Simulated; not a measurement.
# SrFeO3: the cost of one run

Method: DFT PBE+U (U_eff = 4 eV on Fe 3d), scalar-relativistic, plane waves, PAW.

6 further runs of the same task are left out: 6 set aside as unsound or not needed.

**1. The system as given**

The structure is cubic, space group Pm-3m (No. 221). The conventional cell has a = 3.829 Å, b = 3.829 Å, c = 3.829 Å, α = 90.00°, β = 90.00°, γ = 90.00°. Sr (site symmetry m-3m) is surrounded by 12 O at 2.71 Å. Around Fe (site symmetry m-3m) lie 6 O at 1.91 Å. O (site symmetry 4/mmm) is surrounded by 2 Fe at 1.91 Å and 4 Sr at 2.71 Å.

Structure file:

```xyz
5
Lattice="3.8288 0.0000 0.0000 0.0000 3.8288 0.0000 0.0000 0.0000 3.8288" Properties=species:S:1:pos:R:3 pbc="T T T"
Sr    0.0000    0.0000    0.0000
Fe    1.9144    1.9144    1.9144
O     0.0000    1.9144    1.9144
O     1.9144    0.0000    1.9144
O     1.9144    1.9144    0.0000
```

The moments start at Fe 4.00 μB.

**2. First run, at the start cell**

input.yaml reads:

```yaml
crystal:
  lattice:
    - [3.8288137933, 0.0, 0.0]
    - [0.0, 3.8288137933, 0.0]
    - [0.0, 0.0, 3.8288137933]
  atoms:
    - { symbol: Sr, position: [0.0, 0.0, 0.0] }
    - { symbol: Fe, position: [0.5, 0.5, 0.5], spin: 4.0 }
    - { symbol: O, position: [0.0, 0.5, 0.5] }
    - { symbol: O, position: [0.5, 0.0, 0.5] }
    - { symbol: O, position: [0.5, 0.5, 0.0] }
basis:
  ecutwfc: 420
  ecutrho_ratio: 4
kpoints:
  mp_grid: { grid: [4, 4, 4] }
hamiltonian:
  xc: pbe
  hubbard: { sites: [{ species: Fe, l: d, u_eff: 4.0 }] }
scf:
  occupations: { method: gaussian, width: 0.05 }
output:
  forces: true
  stress: true
  eigenvalues: true
  populations: true
  hubbard: { sites: [{ species: Fe, l: d }] }
magnetization:
  spin_polarized: true
```

On the command line:

```console
$ dft run input.yaml --threads 8 --pin off --max-ram 22528MiB --backend cpu --events-out ev --progress --plain --runs-dir out
```

**Question.** How long does this run take on 8 threads of Intel Xeon at 2.70GHz, shared host, and how much memory does it need?

About 1.9 s, with a peak of 0.45 GiB.
